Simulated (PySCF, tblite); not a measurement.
**C₅H₅BrNS radical: geometry, infrared bands and EPR parameters**

Aim: predict the infrared bands and EPR parameters of C₅H₅BrNS radical (`S[C]1C=NC=C(Br)C1`).

The runs use tblite 0.8.0 and PySCF 2.14.0, with density-fitted response routines of our own; the level of theory stands in each step. All values are computed, except where a source is named. Atoms count from 0, in the outputs and in this text.

## 1. Starting geometry

13 atoms, charge 0, multiplicity 2; geometry from: force field or distance geometry start.

Bonds of the start (Å): S0–C1 1.73, C1–C2 1.48, C2–N3 1.31, N3–C4 1.37, C4–C5 1.35, C5–Br6 1.86, C5–C7 1.50, C7–C1 1.48, S0–H8 1.34, C2–H9 1.09, C4–H10 1.09, C7–H11 1.10, C7–H12 1.10.

## 2. Geometry optimisation with GFN2-xTB

The job: settings as JSON, then the geometry in Å.

```
{"job": {"kind": "relax", "xc": "GFN2-xTB", "basis": "xTB"}, "charge": 0, "multiplicity": 2}
S      2.362200    -1.381600    -0.355900
C      0.914300    -0.463800    -0.100200
C      0.967700     0.732200     0.766100
N     -0.051000     1.509000     1.028100
C     -1.263000     1.162300     0.492900
C     -1.491400     0.107700    -0.314600
Br    -3.171600    -0.269500    -1.020600
C     -0.386400    -0.840900    -0.691200
H      3.226100    -0.663100     0.374900
H      1.931800     0.996700     1.204700
H     -2.081300     1.834100     0.741900
H     -0.295600    -0.866400    -1.786200
H     -0.666100    -1.856200    -0.357500
```

On the command line:

```sh
> OMP_NUM_THREADS=1 python probes_run.py task.json out
```

The driver reads the jobs from task.json and runs them one after another.

The log of the run:

```text
step      E/eV     max force
  0    -637.76684    3.959
  1    -637.99322    0.673
  2    -638.01496    0.326
  3    -638.02241    0.215
  4    -638.02802    0.194
  5    -638.03199    0.174
  6    -638.03585    0.164
  7    -638.03848    0.121
  8    -638.03979    0.077
  9    -638.04041    0.077
 10    -638.04078    0.062
 11    -638.04100    0.041
 12    -638.04114    0.031
 13    -638.04127    0.038
 14    -638.04139    0.040
 15    -638.04148    0.024
 16    -638.04154    0.023
 17    -638.04160    0.025
 18    -638.04167    0.027
 19    -638.04175    0.029
 20    -638.04180    0.017
 21    -638.04182    0.014
 22    -638.04183    0.012
 23    -638.04184    0.008
```

Hardware: 1 thread of Arm Neoverse V1, shared host.

Along the way:

| step | energy from step 0 (eV) | largest force (eV/Å) |
| --- | --- | --- |
| 0 | 0.0000 | 3.9588 |
| 1 | -0.2264 | 0.6735 |
| 2 | -0.2481 | 0.3259 |
| 3 | -0.2556 | 0.2147 |
| 4 | -0.2612 | 0.1944 |
| 5 | -0.2651 | 0.1744 |
| 6 | -0.2690 | 0.1636 |
| 7 | -0.2716 | 0.1213 |
| 8 | -0.2730 | 0.0768 |
| 9 | -0.2736 | 0.0767 |
| 10 | -0.2739 | 0.0616 |
| 11 | -0.2742 | 0.0410 |
| 12 | -0.2743 | 0.0312 |
| 13 | -0.2744 | 0.0381 |
| 14 | -0.2745 | 0.0403 |
| 15 | -0.2746 | 0.0244 |
| 16 | -0.2747 | 0.0233 |
| 17 | -0.2748 | 0.0254 |
| 18 | -0.2748 | 0.0266 |
| 19 | -0.2749 | 0.0289 |
| 20 | -0.2750 | 0.0175 |
| 21 | -0.2750 | 0.0137 |
| 22 | -0.2750 | 0.0122 |
| 23 | -0.2750 | 0.0081 |

Close pairs (by a distance rule), those that changed most:

| bond | before (Å) | after (Å) | change (Å) |
| --- | --- | --- | --- |
| C1–C2 | 1.478 | 1.370 | -0.108 |
| C5–Br6 | 1.861 | 1.894 | +0.033 |
| N3–C4 | 1.370 | 1.339 | -0.030 |
| C2–N3 | 1.308 | 1.329 | +0.022 |
| C1–C7 | 1.478 | 1.496 | +0.018 |
| C5–C7 | 1.504 | 1.492 | -0.012 |
| S0–C1 | 1.733 | 1.746 | +0.012 |
| C4–C5 | 1.348 | 1.357 | +0.010 |

The next job starts from the end point, and lists it.

## 3. Vibrational analysis with GFN2-xTB

The job: settings as JSON, then the geometry in Å.

```
{"job": {"kind": "ir", "xc": "GFN2-xTB", "basis": "xTB"}, "charge": 0, "multiplicity": 2}
S      2.309344    -1.401483    -0.383605
C      0.917924    -0.403517    -0.044739
C      0.971299     0.711369     0.749220
N     -0.070659     1.489754     1.023098
C     -1.261705     1.179519     0.495276
C     -1.462874     0.104912    -0.309078
Br    -3.174727    -0.277069    -1.024556
C     -0.365836    -0.835704    -0.679227
H      3.172770    -0.689209     0.340934
H      1.904237     1.019044     1.206127
H     -2.071649     1.848469     0.751761
H     -0.253946    -0.883771    -1.773647
H     -0.618566    -1.861825    -0.369293
```

The log of the run:

```text
mode    cm-1     km/mol
  1      74.9      1.64
  2     151.3      0.32
  3     158.4      0.17
  4     277.2     17.62
  5     277.3     10.68
  6     286.6     19.83
  7     311.6      4.93
  8     399.3      2.58
  9     407.3      0.24
 10     517.4     14.00
 11     606.4      8.71
 12     742.1     14.54
 13     833.8      6.48
 14     850.7     20.82
 15     884.4      0.11
 16     907.1      0.08
 17     938.7     31.27
 18    1013.0     40.49
 19    1059.8     79.16
 20    1120.1      0.20
 21    1135.3     24.43
 22    1254.8      1.86
 23    1296.6     14.96
 24    1328.8     54.04
 25    1335.5     60.78
 26    1420.3      3.75
 27    1438.6    103.69
 28    1548.7     11.34
 29    2415.6     64.89
 30    2829.2      3.71
 31    2879.6     11.65
 32    3040.5     26.49
 33    3071.1     17.08
```

The strongest bands and the atoms that carry them (share of the mass-weighted mode):

| cm⁻¹ | km/mol | atoms |
| --- | --- | --- |
| 939 | 31.3 | C7 31 %, C2 24 %, C4 17 % |
| 1013 | 40.5 | C5 45 %, C7 18 % |
| 1060 | 79.2 | C1 61 % |
| 1329 | 54.0 | H10 25 %, C7 14 %, C4 13 %, C5 12 % |
| 1336 | 60.8 | C2 20 %, H9 17 %, N3 14 %, C7 14 % |
| 1439 | 103.7 | C1 32 %, C5 22 %, C2 16 %, C4 10 % |
| 2416 | 64.9 | H8 97 % |
| 3040 | 26.5 | H9 93 % |

## 4. g tensor and hyperfine couplings: B3LYP/def2-TZVP-core+pcH-1

The job, as its differences from that of step 3:

```diff
@@ -1,2 +1,2 @@
-{"job": {"kind": "ir", "xc": "GFN2-xTB", "basis": "xTB"}, "charge": 0, "multiplicity": 2}
+{"job": {"kind": "epr", "basis": "pcH-1"}, "charge": 0, "multiplicity": 2}
 S      2.309344    -1.401483    -0.383605
```

With the program's defaults for keys left out, this is: UKS B3LYP, def2-TZVP-core on Br, pcH-1 on C H N S, non-relativistic, mean-field spin-orbit, GIAO.

The log of the run:

```text
UKS, coarse grid
  cycle   1  E = -3220.57023041  |g| = 1.59e+00
  cycle   2  E = -3220.48575311  |g| = 7.39e-01
  cycle   3  E = -3220.40323949  |g| = 7.24e-01
  cycle   4  E = -3220.63479150  |g| = 1.57e-01
  cycle   5  E = -3220.64326754  |g| = 4.51e-02
  cycle   6  E = -3220.64410540  |g| = 2.14e-02
  cycle   7  E = -3220.64439679  |g| = 5.93e-03
  cycle   8  E = -3220.64444144  |g| = 3.25e-03
  cycle   9  E = -3220.64446449  |g| = 2.46e-03
  cycle  10  E = -3220.64446619  |g| = 6.94e-04
UKS, final grid
  cycle   1  E = -3220.64448276  |g| = 1.01e-03
  cycle   2  E = -3220.64448154  |g| = 1.87e-03
  cycle   3  E = -3220.64448329  |g| = 1.67e-04
  cycle   4  E = -3220.64448331  |g| = 5.90e-05
  cycle   5  E = -3220.64448332  |g| = 4.70e-05
  cycle   6  E = -3220.64448332  |g| = 3.09e-05
  cycle   7  E = -3220.64448332  |g| = 7.99e-06
E = -3220.64448332 Eh   <S^2> = 0.7833 (exact 0.7500)
g shifts (ppm)      1          2          3
  rmc          -191       -191       -191
  gc             -7         33         35
  oz_so       -1852       8885      11458
  total       -2050       8729      11303
hyperfine (MHz)  atom isotope    a_iso     a_fc   dipolar eigenvalues
    0   33S       2.22       2.36    -11.37     -8.49     19.86
    1   13C      40.29      39.94    -34.58    -32.65     67.23
    2   13C     -32.34     -32.37    -21.14      8.42     12.72
    3   14N      15.97      16.19    -18.84    -18.63     37.47
    4   13C     -32.21     -32.24    -23.99      9.95     14.04
    5   13C      45.05      43.83    -33.75    -31.10     64.86
    6  79Br       3.69       6.58    -54.68    -22.19     76.87
    7   13C     -32.88     -32.97     -0.81     -0.07      0.88
    8    1H      -3.66      -3.69     -1.79     -1.38      3.17
    9    1H       6.53       6.52     -4.20     -0.14      4.35
   10    1H       8.03       7.99     -4.03     -0.73      4.77
   11    1H     142.01     141.98     -3.74     -0.01      3.75
   12    1H     142.74     142.70     -3.74     -0.01      3.75
```

Run time: 5.1 min. Hardware: 1 thread of Arm Neoverse V1, shared host; peak memory 1.4 GiB.

Principal g values 2.00027, 2.01105, 2.01362; g(iso) = 2.00831, against 2.00232 for a free electron.

Mean a(iso) over the nuclei that a row names, and the largest dipolar term of the row (other rows stand at the frozen geometry):

| nuclei | isotope | a(iso) (MHz) | a(iso) (G, at g = 2.0023) | largest dipolar term (MHz) |
| --- | --- | --- | --- | --- |
| H11, H12 | 1H | 142.4 | 50.8 | 3.8 |
| C5 | 13C | 45.0 | 16.1 | 64.9 |
| C1 | 13C | 40.3 | 14.4 | 67.2 |
| C7 | 13C | -32.9 | -11.7 | 0.9 |
| C2 | 13C | -32.3 | -11.5 | -21.1 |
| C4 | 13C | -32.2 | -11.5 | -24.0 |
| N3 | 14N | 16.0 | 5.7 | 37.5 |
| H10 | 1H | 8.0 | 2.9 | 4.8 |
| H9 | 1H | 6.5 | 2.3 | 4.3 |
| Br6 | 79Br | 3.7 | 1.3 | 76.9 |
| H8 | 1H | -3.7 | -1.3 | 3.2 |
| S0 | 33S | 2.2 | 0.8 | 19.9 |

Mulliken spin populations:

S0 0.09; C1 0.39; C2 -0.16; N3 0.40; C4 -0.18; C5 0.39; Br6 0.02; C7 -0.08; H8 0.00; H9 0.01; H10 0.01; H11 0.06; H12 0.06

In first order the couplings over 0.8 MHz of 1H, 14N, 79Br give 288 distinct lines over 123.4 G, if the averaged nuclei exchange fast.

The fields below are evaluated on a grid from the run's orbitals.

ELF in a plane through or near 11 of the atoms.

Ten even steps from '0' (0.00) to '9' (1.00):
```
0000000000000000000000000000
0000000000000000000000000000
0000000000001465100000000000
0000000011003898300120000000
0000000699602899305997000000
0000000899943737449999100000
0000000499966726759997000000
0000010059834868167971000000
0001798201544313545200121000
0004999811588302786215764100
0002899957691757384756887300
0000268215848837847624386300
0000145551646472635455275200
0000147325402555203632363000
0000158997301465104888751000
0000036886100121002788630000
0000001331000000000344200000
0000000000000000000000000000
0000000000000000000000000000
0000000000000000000000000000
```
The map spans 11.7 Å across and 8.8 Å up, centred on the molecule. Atoms in the plane (x, y in Å): S0 (-2.5, -1.1), C1 (-1.0, -0.3), C2 (-0.9, 1.1), N3 (0.2, 1.8), C4 (1.4, 1.1), C5 (1.5, -0.2), Br6 (3.2, -1.1), C7 (0.3, -1.1), H8 (-3.3, 0.0), H9 (-1.8, 1.7), H10 (2.3, 1.7).

log10 of the density (e/Å³) in the same plane.

Ten even steps from ' ' (-4.0) to '@' (2.8):
```
                                                        
                        ....::....                      
                ......::::------::::......              
              ..::::::----======----::::::..            
            ..::--========++**++========----..          
          ..::--==++++++++**##**++++++++==--::..        
        ....::--==**********##**********++--::....      
      ..::::----==++**%%##********##**++==--::::....    
    ..::----========++****++++++****++++==------::....  
    ..::--==++++====++****++==++****++++======----::..  
    ..::==++****++++**%%**++++++**%%**++++++++====--::..
    ..::--++++**********************++**####**++==--::..
    ..::--==++##%%**++++++**%%**++++++**%%@@**++==--::..
    ..::--==++****++++====++**++++====++**##**++==--::..
    ..::--====++++++==--==++++++==--==++++++++==--::..  
      ..::--========------======------========--::::..  
        ..::::----::::::::::::::::::::--------::....    
          ....::::....................::::::::....      
                                      ........          
                                                        
```
The map spans 11.7 Å across and 8.8 Å up, centred on the molecule. Atoms in the plane (x, y in Å): S0 (-2.5, -1.1), C1 (-1.0, -0.3), C2 (-0.9, 1.1), N3 (0.2, 1.8), C4 (1.4, 1.1), C5 (1.5, -0.2), Br6 (3.2, -1.1), C7 (0.3, -1.1), H8 (-3.3, 0.0), H9 (-1.8, 1.7), H10 (2.3, 1.7).

On the surface of density 0.002 e/bohr³ the electrostatic potential runs from -1.61 V near N3 to 1.69 V near H8.

The spin density lies nearest to N3 23 %; C1, C5 about 20 % each; C2, C4 about 7 % each (beta excess); S0 7 %.

## 5. Summary of results

```
                                 quantity                      value
strongest single infrared mode (GFN2-xTB)      1439 cm⁻¹, 104 km/mol
             zero-point energy (GFN2-xTB)              52.6 kcal/mol
                           g(iso) (B3LYP)                    2.00831
                                     ⟨S²⟩         0.783 (exact 0.75)
       largest a(iso) (averaged by class)  1H on H11, H12, 142.4 MHz
    surface potential, least and greatest         -1.61 V and 1.69 V
```

The optimisation took 23 steps and gained 0.275 eV; among the close pairs (by a distance rule), C1–C2 changed most, from 1.478 to 1.370 Å. No mode is imaginary among the 33: a minimum at this level. The strongest single mode, at 1439 cm⁻¹, is spread over several atoms, C1, C5, C2, C4 among them. GFN2-xTB is a fitted tight-binding method: band positions and strengths are rough. Its intensities can rank the bands wrongly. The largest spin populations lie on N3 (0.40 e), C5 (0.39 e), C1 (0.39 e). The isotropic g lies 6.0 ppt above the free-electron value. The hyperfine terms hold no scalar relativity, which the heavier nuclei need.
